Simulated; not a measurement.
# Ta3F: one candidate structure, part 3 of 4

Aim: relax Ta3F from this start, Ni3Sn (D0_19) type (P6_3/mmc, No. 194), and see where it ends.

DFT PBE, scalar-relativistic, plane waves, PAW.

### Step 6. Relaxing again on a mesh for the new cell

input.yaml

```yaml
crystal:
  lattice:
    - [5.7507380499, 0.0, 0.0]
    - [-2.875369025, 4.9802852418, 0.0]
    - [0.0, 0.0, 4.7690186387]
  atoms:
    - { symbol: Ta, position: [0.8374344509, 0.6748689019, 0.25] }
    - { symbol: Ta, position: [0.1625655491, 0.8374344509, 0.75] }
    - { symbol: Ta, position: [0.3251310981, 0.1625655491, 0.25] }
    - { symbol: Ta, position: [0.1625655491, 0.3251310981, 0.75] }
    - { symbol: Ta, position: [0.8374344509, 0.1625655491, 0.25] }
    - { symbol: Ta, position: [0.6748689019, 0.8374344509, 0.75] }
    - { symbol: F, position: [0.3333333333, 0.6666666667, 0.25] }
    - { symbol: F, position: [0.6666666667, 0.3333333333, 0.75] }
basis:
  ecutwfc: 420
kpoints:
  mp_grid: { grid: [12, 12, 8] }
hamiltonian:
  xc: pbe
scf:
  occupations: { method: gaussian, width: 0.1 }
output:
  forces: true
  stress: true
  eigenvalues: true
  write_density: true
  write_potential: true
  elf: true
  volumetric_format: npy
relax:
  adjacent_minimum: "off"
  f_tol: 0.01
  max_steps: 80
  cell: { stress_tol: 0.05 }
```

On the command line:

```bash
$ dft run input.yaml --threads 1 --pin off --max-ram 2560MiB --backend cpu --events-out ev --progress --plain --runs-dir out
```

Standard output:

```text
Warning: RAYON_NUM_THREADS=1 ignored (pool sized by the plan → 1); use --threads N
Engine: dft, aarch64-unknown-linux-gnu
Pseudopotentials: kind: paw
Pseudopotential: Ta, paw, valence charge 13, recommended cutoff 420 eV (normal), Ta.paw
Pseudopotential: F, paw, valence charge 7, recommended cutoff 420 eV (normal), F.paw
Functional definition: PBE
  parameter kappa = 0.804
  parameter beta = 0.06672455060314922
  exchange = pbe_x(kappa = kappa, mu = beta*pi^2/3)
  correlation = pbe_c(beta = beta)
Crystal: 8 atoms, lattice volume = 136.586 Å³
Basis set: ecut = 420 eV, 2667 PW (Γ), exchange–correlation on 80×80×64 points (8 copies of the dense FFT grid, shifted against one another)
Bands: 56, of which v1, the nominal top of the filled ones, is band 46 counted from 1 (45 counted from 0)
Symmetry: 24 space group operations
Space group: P63/mmc (ITA 194), of the structure as read, at distance tolerance 5.1e-5 Å
k-points: 95 of 1152
Non-local potential: Ta, projectors of the file, l = 0: 3, l = 1: 2, l = 2: 2, l = 3: 1
Non-local potential: F, projectors of the file, l = 0: 2, l = 1: 2, l = 2: 1
PAW form: soft (Blöchl's): semilocal exchange-correlation on the pseudo side does not see the compensation charge
PAW one-centre angular grid: Ta, 590 points (default); XC on 64 Gauss nodes
PAW one-centre angular grid: F, 110 points (default); XC on 64 Gauss nodes
Initial density: superposition of atomic densities (neutral atoms: chi_scale 0, normalization atom), corrected by the library's trained network
Initial wavefunctions: pseudopotential atomic-orbital guess
Functional: x = pbe(κ = 0.804, μ = 0.2195149727645171), c = pbe(β = 0.06672455060314922)
SCF iter   1: F=—  HF=-61202.497878 eV  |F-HF|=—  |Δ(HF+E_count)|=         —  Δρ=1.11e-2  dr2=1.21e-1  ethr=1.77e-3  ⟨swp⟩=5.8  Hψ=20934  notcnv=0
preconditioner: auto → Kerker (q_TF=auto, 2.554 Å⁻¹)  [metal: Δε(μ)=0.014 eV  Ē_g=4.694 eV  σ=0.100 eV  W_gap=0.08  n_scr=44 (ndim 8)  ℏωp=20.1 eV  f_vac=0.000  D(μ)=5.80/eV (n_scr^D=46)]
SCF iter   2: F=—  HF=-61202.476238 eV  |F-HF|=—  |Δ(HF+E_count)|=   2.16e-2  Δρ=4.71e-3  dr2=2.80e-2  ethr=1.32e-4  ⟨swp⟩=2.0  Hψ=7196  notcnv=0  defer=2
SCF iter   3: F=—  HF=-61202.470770 eV  |F-HF|=—  |Δ(HF+E_count)|=   5.47e-3  Δρ=1.12e-3  dr2=2.56e-3  ethr=3.04e-5  ⟨swp⟩=2.2  Hψ=6672  notcnv=0  defer=2
SCF iter   4: F=—  HF=-61202.470417 eV  |F-HF|=—  |Δ(HF+E_count)|=   3.53e-4  Δρ=2.53e-4  dr2=1.46e-4  ethr=2.78e-6  ⟨swp⟩=2.0  Hψ=6912  notcnv=0  defer=2
SCF iter   5: F=—  HF=-61202.470401 eV  |F-HF|=—  |Δ(HF+E_count)|=   1.56e-5  Δρ=4.79e-5  dr2=4.42e-6  ethr=1.59e-7  ⟨swp⟩=2.1  Hψ=6299  notcnv=0  defer=2
SCF iter   6: F=—  HF=-61202.470571 eV  |F-HF|=—  |Δ(HF+E_count)|=   1.70e-4  Δρ=1.07e-5  dr2=1.77e-7  ethr=4.80e-9  ⟨swp⟩=2.1  Hψ=6788  notcnv=0  defer=5
SCF iter   7: F=-61202.470571 eV  HF=-61202.470571 eV  |F-HF|=8.29e-10  |Δ(HF+E_count)|=  7.28e-11  Δρ=1.90e-6  dr2=3.77e-9  ethr=1.09e-10  ⟨swp⟩=13.9  Hψ=34985  notcnv=0
the search or the solves at the SCF's close seem to have found levels that the self-consistency loop had missed (the run counts 1). By its estimate they hold under 1e-12 electrons; where the run keeps them, the occupations were computed again with them
SCF 1 converged in 7 iterations: F = -61202.470571 eV  dr2 = 3.77e-9
relax step   1: F+E_penalty+E_count = -61202.47057114 eV  Δ(F+E_penalty+E_count) = +0.000e0 eV  max|allowed force component| = 3.538e-2 eV/Å  Δτ_max = 0.0000 Å  P = +0.070 GPa  Ω = 136.586 Å³  (7 SCF iters, dr2 threshold 1.00e-7 eV, accepted)
Crystal: 8 atoms, lattice volume = 137.132 Å³
Basis set: ecut = 420 eV, 2681 PW (Γ), exchange–correlation on 80×80×64 points (8 copies of the dense FFT grid, shifted against one another)
Initial density: handed on by an earlier stage of this run
Initial wavefunctions: those handed on with the density
iter 1 solved again at ethr=1.12e-5 eV; its pass at ethr=3.10e-3 eV (dr2=1.03e-2 eV) is discarded
SCF iter   1: F=—  HF=-61202.471372 eV  |F-HF|=—  |Δ(HF+E_count)|=         —  Δρ=1.98e-3  dr2=1.02e-2  ethr=1.12e-5  ⟨swp⟩=2.4  Hψ=23489  notcnv=0
preconditioner: auto → Kerker (q_TF=auto, 2.553 Å⁻¹)  [metal: Δε(μ)=0.001 eV  Ē_g=4.716 eV  σ=0.100 eV  W_gap=0.01  n_scr=44 (ndim 8)  ℏωp=20.1 eV  f_vac=0.000  D(μ)=5.99/eV (n_scr^D=46)]
SCF iter   2: F=—  HF=-61202.469833 eV  |F-HF|=—  |Δ(HF+E_count)|=   1.54e-3  Δρ=9.95e-4  dr2=2.81e-3  ethr=1.11e-5  ⟨swp⟩=1.3  Hψ=5374  notcnv=0
SCF iter   3: F=—  HF=-61202.469134 eV  |F-HF|=—  |Δ(HF+E_count)|=   6.99e-4  Δρ=1.92e-4  dr2=8.86e-5  ethr=3.05e-6  ⟨swp⟩=2.0  Hψ=6723  notcnv=0
SCF iter   4: F=—  HF=-61202.469289 eV  |F-HF|=—  |Δ(HF+E_count)|=   1.55e-4  Δρ=6.17e-5  dr2=8.58e-6  ethr=9.63e-8  ⟨swp⟩=2.0  Hψ=6940  notcnv=0
SCF iter   5: F=—  HF=-61202.469287 eV  |F-HF|=—  |Δ(HF+E_count)|=   1.94e-6  Δρ=1.79e-5  dr2=8.05e-7  ethr=9.33e-9  ⟨swp⟩=2.0  Hψ=7137  notcnv=0
SCF iter   6: F=-61202.469287 eV  HF=-61202.469287 eV  |F-HF|=1.68e-8  |Δ(HF+E_count)|=   1.36e-7  Δρ=3.74e-6  dr2=2.91e-8  ethr=2.36e-10  ⟨swp⟩=10.7  Hψ=36490  notcnv=0
SCF 2 converged in 6 iterations: F = -61202.469287 eV  dr2 = 2.91e-8
relax step   2: F+E_penalty+E_count = -61202.46928653 eV  Δ(F+E_penalty+E_count) = +1.285e-3 eV  max|allowed force component| = 5.543e-2 eV/Å  Δτ_max = 0.0064 Å  P = -0.283 GPa  Ω = 137.132 Å³  energy of the carried Pulay correction = -7.882e-4 eV  (6 SCF iters, dr2 threshold 2.17e-7 eV, rejected (line search))
Crystal: 8 atoms, lattice volume = 136.711 Å³
Basis set: ecut = 420 eV, 2679 PW (Γ), exchange–correlation on 80×80×64 points (8 copies of the dense FFT grid, shifted against one another)
iter 1 solved again at ethr=4.62e-6 eV; its pass at ethr=3.10e-3 eV (dr2=4.25e-3 eV) is discarded
SCF iter   1: F=—  HF=-61202.471728 eV  |F-HF|=—  |Δ(HF+E_count)|=         —  Δρ=1.33e-3  dr2=4.18e-3  ethr=4.62e-6  ⟨swp⟩=2.4  Hψ=22625  notcnv=0
preconditioner: auto → Kerker (q_TF=auto, 2.554 Å⁻¹)  [metal: Δε(μ)=0.004 eV  Ē_g=4.707 eV  σ=0.100 eV  W_gap=0.02  n_scr=44 (ndim 8)  ℏωp=20.1 eV  f_vac=0.000  D(μ)=5.87/eV (n_scr^D=46)]
SCF iter   2: F=—  HF=-61202.471083 eV  |F-HF|=—  |Δ(HF+E_count)|=   6.45e-4  Δρ=6.52e-4  dr2=1.18e-3  ethr=4.54e-6  ⟨swp⟩=1.2  Hψ=5362  notcnv=0
SCF iter   3: F=—  HF=-61202.470787 eV  |F-HF|=—  |Δ(HF+E_count)|=   2.96e-4  Δρ=1.31e-4  dr2=4.78e-5  ethr=1.28e-6  ⟨swp⟩=2.0  Hψ=6731  notcnv=0
SCF iter   4: F=—  HF=-61202.470951 eV  |F-HF|=—  |Δ(HF+E_count)|=   1.64e-4  Δρ=4.63e-5  dr2=5.88e-6  ethr=5.20e-8  ⟨swp⟩=2.3  Hψ=6743  notcnv=0
SCF iter   5: F=—  HF=-61202.470951 eV  |F-HF|=—  |Δ(HF+E_count)|=   2.65e-7  Δρ=9.93e-6  dr2=1.46e-7  ethr=6.39e-9  ⟨swp⟩=2.0  Hψ=6878  notcnv=0
SCF iter   6: F=—  HF=-61202.470951 eV  |F-HF|=—  |Δ(HF+E_count)|=   7.71e-9  Δρ=1.66e-6  dr2=4.59e-9  ethr=1.59e-10  ⟨swp⟩=2.0  Hψ=7559  notcnv=0
SCF iter   7: F=—  HF=-61202.470951 eV  |F-HF|=—  |Δ(HF+E_count)|=  2.76e-10  Δρ=3.27e-7  dr2=1.94e-10  ethr=4.99e-12  ⟨swp⟩=2.0  Hψ=8365  notcnv=0
SCF iter   8: F=-61202.470951 eV  HF=-61202.470951 eV  |F-HF|=4.37e-11  |Δ(HF+E_count)|=  3.64e-11  Δρ=6.97e-8  dr2=7.31e-12  ethr=1.00e-12  ⟨swp⟩=6.3  Hψ=24860  notcnv=0
SCF 3 converged in 8 iterations: F = -61202.470951 eV  dr2 = 7.31e-12
relax step   3: F+E_penalty+E_count = -61202.47095131 eV  Δ(F+E_penalty+E_count) = -3.802e-4 eV  max|allowed force component| = 2.650e-3 eV/Å  Δτ_max = 0.0024 Å  P = +0.020 GPa  Ω = 136.711 Å³  energy of the carried Pulay correction = -1.804e-4 eV  (8 SCF iters, accepted)
[... 11 lines left out ...]
relax step   4: F+E_penalty+E_count = -61202.47092979 eV  Δ(F+E_penalty+E_count) = +2.152e-5 eV  max|allowed force component| = 8.161e-5 eV/Å  Δτ_max = 0.0001 Å  P = -0.015 GPa  Ω = 136.737 Å³  energy of the carried Pulay correction = -2.182e-4 eV  (6 SCF iters, dr2 threshold 1.30e-8 eV, accepted)
Initial wavefunctions: pseudopotential atomic-orbital guess (no wavefunctions were taken with the density)
iter 1 solved again at ethr=1.47e-8 eV; its pass at ethr=3.10e-3 eV (dr2=1.36e-5 eV) is discarded
SCF iter   1: F=—  HF=-61202.470978 eV  |F-HF|=—  |Δ(HF+E_count)|=         —  Δρ=5.47e-5  dr2=1.07e-7  ethr=1.47e-8  ⟨swp⟩=4.1  Hψ=37780  notcnv=0
preconditioner: auto → Kerker (q_TF=auto, 2.554 Å⁻¹)  [metal: Δε(μ)=0.010 eV  Ē_g=4.714 eV  σ=0.100 eV  W_gap=0.05  n_scr=44 (ndim 8)  ℏωp=20.1 eV  f_vac=0.000  D(μ)=5.88/eV (n_scr^D=46)]
SCF iter   2: F=—  HF=-61202.471165 eV  |F-HF|=—  |Δ(HF+E_count)|=   1.87e-4  Δρ=2.78e-5  dr2=2.70e-8  ethr=1.16e-10  ⟨swp⟩=2.0  Hψ=7332  notcnv=0
SCF iter   3: F=—  HF=-61202.471168 eV  |F-HF|=—  |Δ(HF+E_count)|=   3.70e-6  Δρ=7.03e-7  dr2=2.76e-10  ethr=2.94e-11  ⟨swp⟩=2.0  Hψ=6308  notcnv=0
iter 4 did not close the SCF: its close was put off for the readings that it lacked (scf_convergence_deferred on its scf_iter line)
SCF iter   4: F=-61202.471168 eV  HF=-61202.471168 eV  |F-HF|=5.09e-11  |Δ(HF+E_count)|=  6.69e-10  Δρ=1.73e-7  dr2=1.22e-11  ethr=1.00e-12  ⟨swp⟩=2.0  Hψ=6072  notcnv=0
iter 5 did not close the SCF: its close was put off for the readings that it lacked (scf_convergence_deferred on its scf_iter line)
SCF iter   5: F=-61202.471168 eV  HF=-61202.471168 eV  |F-HF|=0.00e0  |Δ(HF+E_count)|=  3.64e-11  Δρ=6.57e-8  dr2=3.32e-12  ethr=1.00e-12  ⟨swp⟩=1.0  Hψ=5320  notcnv=0
iter 6 did not close the SCF: its close was put off for the readings that it lacked (scf_convergence_deferred on its scf_iter line)
SCF iter   6: F=-61202.471168 eV  HF=-61202.471168 eV  |F-HF|=2.91e-11  |Δ(HF+E_count)|=  2.18e-11  Δρ=2.35e-8  dr2=3.31e-13  ethr=1.00e-12  ⟨swp⟩=1.0  Hψ=5320  notcnv=0
iter 7 did not close the SCF: its close was put off for the readings that it lacked (scf_convergence_deferred on its scf_iter line)
SCF iter   7: F=-61202.471168 eV  HF=-61202.471168 eV  |F-HF|=1.46e-11  |Δ(HF+E_count)|=    0.00e0  Δρ=6.33e-9  dr2=4.00e-14  ethr=1.00e-12  ⟨swp⟩=1.0  Hψ=5320  notcnv=0
SCF iter   8: F=-61202.471168 eV  HF=-61202.471168 eV  |F-HF|=7.28e-12  |Δ(HF+E_count)|=  7.28e-12  Δρ=6.10e-10  dr2=2.63e-16  ethr=1.00e-12  ⟨swp⟩=3.1  Hψ=16073  notcnv=0
the search or the solves at the SCF's close seem to have found levels that the self-consistency loop had missed (the run counts 1). By its estimate they hold under 1e-12 electrons; where the run keeps them, the occupations were computed again with them
SCF 5 converged in 8 iterations: F = -61202.471168 eV  dr2 = 2.63e-16
relax step   5: F+E_penalty+E_count = -61202.47116821 eV  Δ(F+E_penalty+E_count) = -2.384e-4 eV  max|allowed force component| = 4.879e-5 eV/Å  Δτ_max = 0.0000 Å  P = -0.012 GPa  Ω = 136.737 Å³  stress off target by 1.87e-2 GPa  SCF on the basis re-selected at this cell (its energy is not comparable with the rows above)  (8 SCF iters)
basis re-selected at this cell: Δ(F+E_penalty+E_count) = -2.384e-4 eV, ΔP = +0.003 GPa vs the last step (what re-selecting the basis moved, of the pressure what is left beyond the Pulay correction that the steps carried, after the strain that the cell walked since its last selection, with what the two solves' SCF thresholds leave and, on support functions, any second-order correction that the steps lacked; it is no measure of the basis error at this ecutwfc). This SCF's stress stands 1.87e-2 GPa from its target on what of the cell is left free (relax.cell.stress_tol is 5.00e-2 GPa) and its largest allowed force component is 4.88e-5 eV/Å (relax.f_tol is 1.00e-2 eV/Å): within both
SCF converged after 8 iterations
Free energy (F): -61202.471168 eV
Harris-Foulkes:  -61202.471168 eV  (|F-HF|=7.28e-12)
Internal energy: -61202.441768 eV  (E = F + TS)
E sigma→0 (E₀):  -61202.456468 eV
Entropy (-TS):   -0.029401 eV (-3.675 meV/atom)
Fermi energy:    15.702046 eV
--- Per-component energies (eV) ---
  E_band       = -819.264583
  E_kinetic    = 2597.953373
  E_local      = -4722.448851  (includes V_loc(G=0)·N_el)
  E_nonlocal   = 238.636484
  E_hartree    = 1645.952766
  E_xc         = -1464.030475
  E_vxc        = -1420.649176  (∫ρ·V_xc dr)
  E_paw        = -50777.365450  (= ΣΔE_a)
  E_vpaw       = -804.666867  (= ΣTr[D̂ρ^β])
  E_aug_tail   = 0.004923  (compensation charges beyond the density's cutoff)
  E_ewald      = -8721.144537
  E_smearing   = -0.029401  (= −TS)
  E_closure    = -0.000000  (closes the sum)
  Σ components = -61202.471168   (vs F -61202.471168, Δ=0.00e0)
--- Forces (eV/Å), atoms counted from 1 ---
  atom   1  Ta     0.00000000    -0.00004879     0.00000000
  atom   2  Ta     0.00004226    -0.00002440     0.00000000
  atom   3  Ta     0.00004226     0.00002440     0.00000000
  atom   4  Ta    -0.00000000     0.00004879    -0.00000000
  atom   5  Ta    -0.00004226     0.00002440     0.00000000
  atom   6  Ta    -0.00004226    -0.00002440     0.00000000
  atom   7  F      0.00000000    -0.00000000     0.00000000
  atom   8  F     -0.00000000     0.00000000     0.00000000
  max |Σ_I F_I| component: 5.79e-18 eV/Å
--- Stress (GPa, compression-positive) ---
       -0.018721      -0.000000       0.000000
       -0.000000      -0.018721       0.000000
        0.000000       0.000000       0.001764
  P = ⅓ Tr σ = -0.0119 GPa (-0.119 kbar)
--- Band table (eV; the first three rows and the last of 95) ---
  k-point 0: bands = ["-51.9973", "-51.9065", "-51.8992", "-51.8992", "-51.8546", "-51.8546", "-19.1363", "-18.9933", "-18.9152", "-18.7707", "-18.7707", "-18.7023", "-18.7023", "-18.6197", "-18.6197", "-18.3749", "-18.1586", "-18.1586", "-18.0873", "-18.0315", "-18.0014", "-18.0014", "-17.9998", "-17.9998", "-8.2129", "-8.1827", "8.9460", "9.4978", "9.6824", "9.6824", "9.8449", "9.8449", "9.9341", "11.7688", "12.6079", "12.6869", "12.9591", "12.9591", "13.0272", "13.0272", "14.0331", "14.0331", "14.1084", "15.8172", "15.8962", "15.8962", "15.9459", "16.7618", "16.7618", "17.4019", "17.4019", "17.4075", "18.8722", "18.8722", "18.9184", "18.9629"]
  k-point 1: bands = ["-51.9939", "-51.9100", "-51.8975", "-51.8975", "-51.8563", "-51.8563", "-19.1326", "-19.0146", "-18.8673", "-18.8220", "-18.8220", "-18.7261", "-18.7261", "-18.5464", "-18.5464", "-18.3643", "-18.1553", "-18.1553", "-18.0985", "-18.0652", "-18.0023", "-18.0023", "-17.9984", "-17.9984", "-8.2103", "-8.1831", "8.8665", "9.5098", "9.6934", "9.6934", "9.8725", "9.8725", "10.1718", "11.6081", "12.6400", "12.6965", "12.6965", "12.7561", "13.0843", "13.0843", "14.3219", "14.3279", "14.3279", "15.3689", "15.3987", "15.3987", "16.0944", "16.8686", "16.8686", "17.7372", "17.8189", "17.8189", "18.5015", "18.7125", "18.7125", "18.7568"]
  k-point 2: bands = ["-51.9841", "-51.9199", "-51.8927", "-51.8927", "-51.8612", "-51.8612", "-19.1222", "-19.0423", "-18.8820", "-18.8820", "-18.7837", "-18.7837", "-18.7634", "-18.4240", "-18.4240", "-18.3338", "-18.1604", "-18.1536", "-18.1536", "-18.1305", "-18.0046", "-18.0046", "-17.9974", "-17.9974", "-8.2040", "-8.1843", "8.7938", "9.4804", "9.7303", "9.7303", "9.9264", "9.9264", "10.6774", "11.3782", "12.3902", "12.3902", "12.7348", "12.9531", "13.2086", "13.2086", "14.5852", "14.5975", "14.5975", "14.6246", "14.6246", "14.6566", "16.5344", "17.3265", "17.3265", "17.7384", "18.0325", "18.2414", "18.2414", "18.5118", "18.5118", "18.7431"]
  k-point 94: bands = ["-51.9263", "-51.9263", "-51.9029", "-51.9029", "-51.8769", "-51.8769", "-18.8443", "-18.8443", "-18.8225", "-18.8225", "-18.8048", "-18.8048", "-18.4188", "-18.4188", "-18.3897", "-18.3897", "-18.3071", "-18.3071", "-18.2391", "-18.2391", "-18.1458", "-18.1458", "-18.0986", "-18.0986", "-8.1712", "-8.1712", "9.0359", "9.0359", "9.4387", "9.4387", "9.8163", "9.8163", "11.9126", "11.9126", "13.6578", "13.6578", "13.7818", "13.7818", "14.3859", "14.3859", "14.3907", "14.3907", "15.1182", "15.1182", "15.3374", "15.3374", "15.7195", "15.7195", "16.4834", "16.4834", "16.8692", "16.8692", "17.0828", "17.0828", "18.0123", "18.0123"]
--- Relaxed structure (4 steps of the walk, 3 accepted, 1 SCFs on fresh bases) ---
  F+E_penalty+E_count = -61202.47116821 eV   max|allowed force component| = 4.879e-5 eV/Å   (the final SCF, on the basis selected at the relaxed cell)
  cell:  # Å, volume = 136.7372 Å³
    - [5.7470213170451165, 2.8848699052501953e-11, 3.5843511236500273e-35]
    - [-2.8735106585475423, 4.97706645663735, -1.792175561840596e-35]
    - [2.9724597378414217e-35, 0.0, 4.780467262264004]
  atoms:
    - { symbol: Ta, position: [0.8376718084268394, 0.6753436168536788, 0.24999999999999994] }
    - { symbol: Ta, position: [0.16232819157316059, 0.8376718084268392, 0.7499999999999999] }
    - { symbol: Ta, position: [0.3246563831463211, 0.1623281915731605, 0.24999999999999994] }
    - { symbol: Ta, position: [0.16232819157316059, 0.3246563831463211, 0.7499999999999999] }
    - { symbol: Ta, position: [0.8376718084268393, 0.16232819157316053, 0.24999999999999994] }
    - { symbol: Ta, position: [0.6753436168536788, 0.8376718084268392, 0.7499999999999999] }
    - { symbol: F, position: [0.3333333333333333, 0.6666666666666665, 0.24999999999999994] }
    - { symbol: F, position: [0.6666666666666666, 0.3333333333333332, 0.7499999999999999] }
```

Wall time 4.6 min (1 thread of Arm Neoverse V1, shared host); peak memory 0.74 GiB.

Relaxation path:

| step | energy from step 1 (eV/cell) | largest force component (eV/Å) | pressure (GPa) | volume (Å³) |
| --- | --- | --- | --- | --- |
| 1 | 0.0000 | 0.0354 | 0.07 | 136.59 |
| 2 | 0.0013 | 0.0554 | -0.28 | 137.13 |
| 3 | -0.0004 | 0.0027 | 0.02 | 136.71 |
| 4 | -0.0004 | 0.0001 | -0.02 | 136.74 |
| 5 | -0.0006 | 0.0000 | -0.01 | 136.74 |

Step 1 is the start. Step 5 repeats the geometry before it on a plane-wave basis chosen anew for that cell, so its energy need not be comparable with the rows above. Step 2 was tried and not accepted.

|  | before | after | change |
| --- | --- | --- | --- |
| a (Å) | 5.751 | 5.747 | -0.1 % |
| b (Å) | 5.751 | 5.747 | -0.1 % |
| c (Å) | 4.769 | 4.780 | +0.2 % |
| volume (Å³/atom) | 17.07 | 17.09 | +0.1 % |
| shortest distance (Å) | 2.805 | 2.799 | -0.2 % |
| space group (0.01 Å) | P6_3/mmc | P6_3/mmc | same |

Forces and stress were held to the start's 24 operations: a distortion of lower symmetry was not tested.

Density in a lattice plane of the grid's cell (edges 5.75 and 5.75 Å, at 0.250 of the third edge), which holds Ta and F.

Values in e/Å³, 12 rows by 12 columns:
```
 0.38  0.38  0.37  0.24  0.14  0.14  0.14  0.13  0.23  0.37  0.39  0.39
 1.03  0.37  0.20  0.15  0.33  0.58  0.32  0.15  0.20  0.38  1.08  1.83
 1.55  0.24  0.15  0.68  4.18  3.90  0.61  0.15  0.25  1.67  4.27  4.33
 0.63  0.14  0.33  4.18 12.87  4.01  0.35  0.13  0.73  3.99  3.43  3.92
 0.19  0.14  0.58  3.90  4.01  0.59  0.14  0.19  1.37  4.03  4.04  1.42
 0.15  0.14  0.32  0.61  0.35  0.14  0.15  0.28  0.73  1.28  0.81  0.30
 0.19  0.13  0.15  0.15  0.13  0.19  0.28  0.30  0.33  0.33  0.30  0.28
 0.63  0.23  0.20  0.25  0.73  1.37  0.73  0.33  0.28  0.34  0.81  1.35
 1.55  0.37  0.38  1.67  3.99  4.03  1.28  0.33  0.34  1.34  3.97  4.04
 1.03  0.39  1.08  4.27  3.43  4.04  0.81  0.30  0.81  3.97  3.38  4.21
 0.38  0.39  1.83  4.33  3.92  1.42  0.30  0.28  1.35  4.04  4.21  1.91
 0.29  0.38  1.03  1.55  0.63  0.19  0.15  0.19  0.63  1.55  1.03  0.38
```
Columns run along the first of these edges and rows up along the second, over one cell in 12 and 12 even steps from the bottom left corner. Atoms in the plane (fractional): Ta at (0.84, 0.68), Ta at (0.32, 0.16), Ta at (0.84, 0.16), F at (0.33, 0.67).

ELF in the same plane.

Values, 12 rows by 12 columns:
```
0.27 0.38 0.32 0.13 0.07 0.11 0.11 0.07 0.14 0.33 0.36 0.27
0.44 0.32 0.32 0.12 0.36 0.59 0.35 0.11 0.32 0.32 0.46 0.60
0.55 0.13 0.12 0.54 0.78 0.80 0.55 0.11 0.14 0.53 0.62 0.65
0.23 0.07 0.36 0.78 0.53 0.79 0.37 0.07 0.25 0.61 0.04 0.60
0.11 0.11 0.59 0.80 0.79 0.59 0.12 0.11 0.54 0.70 0.70 0.54
0.25 0.11 0.35 0.55 0.37 0.12 0.25 0.30 0.39 0.48 0.41 0.31
0.11 0.07 0.11 0.11 0.07 0.11 0.30 0.45 0.41 0.41 0.43 0.30
0.23 0.14 0.32 0.14 0.25 0.54 0.39 0.41 0.65 0.41 0.40 0.54
0.55 0.33 0.32 0.53 0.61 0.70 0.48 0.41 0.41 0.49 0.68 0.64
0.45 0.36 0.46 0.62 0.04 0.70 0.41 0.43 0.40 0.68 0.04 0.60
0.27 0.27 0.60 0.65 0.60 0.54 0.31 0.30 0.54 0.64 0.60 0.57
0.41 0.27 0.44 0.55 0.23 0.11 0.25 0.11 0.23 0.55 0.45 0.27
```
Columns run along the first of these edges and rows up along the second, over one cell in 12 and 12 even steps from the bottom left corner. Atoms in the plane (fractional): Ta at (0.84, 0.68), Ta at (0.32, 0.16), Ta at (0.84, 0.16), F at (0.33, 0.67).

Both are smooth fields of the valence electrons: close to the nuclei they are not physical.

Outside the cores ELF peaks at 0.81 in the shell around F, 0.5 Å from F; 0.65 between the atoms, 1.6 Å from Ta.

(Part 3 of 4 ends here.)
